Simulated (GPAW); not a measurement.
Here is a GPAW 26.7.0 calculation.

The input run.py:

```python
from ase.io import read, write
from ase.optimize import BFGS
from gpaw import GPAW, PW

atoms = read('Ag3F.xyz')

calc = GPAW(mode=PW(800),
            xc='PBE',
            kpts={'size': (5, 5, 5), 'gamma': True},
            occupations={'name': 'fermi-dirac', 'width': 0.05},
            nbands=49,
            convergence={'density': 1e-05, 'forces': 0.0001},
            maxiter=150,
            txt='gpaw.txt')
atoms.calc = calc
opt = BFGS(atoms, trajectory='relax.traj', logfile='-')
done = opt.run(fmax=0.02, steps=60)
calc.write('gs.gpw')
write('result.traj', atoms)
print('Converged:', done)
print('Cell:', atoms.cell.cellpar().round(4))
print('Volume:', round(atoms.get_volume(), 4))
print(atoms.get_scaled_positions().round(5))
```

Contents of Ag3F.xyz:

```xyz
4
Lattice="0.0000000000 3.2160900000 3.2160900000 3.2160900000 0.0000000000 3.2160900000 3.2160900000 3.2160900000 0.0000000000" Properties=species:S:1:pos:R:3 pbc="T T T"
Ag     1.6080450000      1.6080450000      1.6080450000
Ag     4.8241350000      4.8241350000      4.8241350000
Ag     3.2160900000      3.2160900000      3.2160900000
F      0.0000000000      0.0000000000      0.0000000000
```

Potentials or basis: GPAW PAW data sets (gpaw-data 1.2.1), pw.

Launch:

```sh
$ OMP_NUM_THREADS=1 python run.py
```

(1) Predict the band gap on the k mesh.

Answers

(1) none (metal or under the smearing width).

Caveat: the relaxation stopped at its first step, so nothing moved; the real-space grid changes only in steps as the cell moves.

The PBE relaxation behind this (4 atoms in its input) needed 48 s (wall time) on one thread of Arm Neoverse V1. The host was shared with other jobs, which can slow a run.
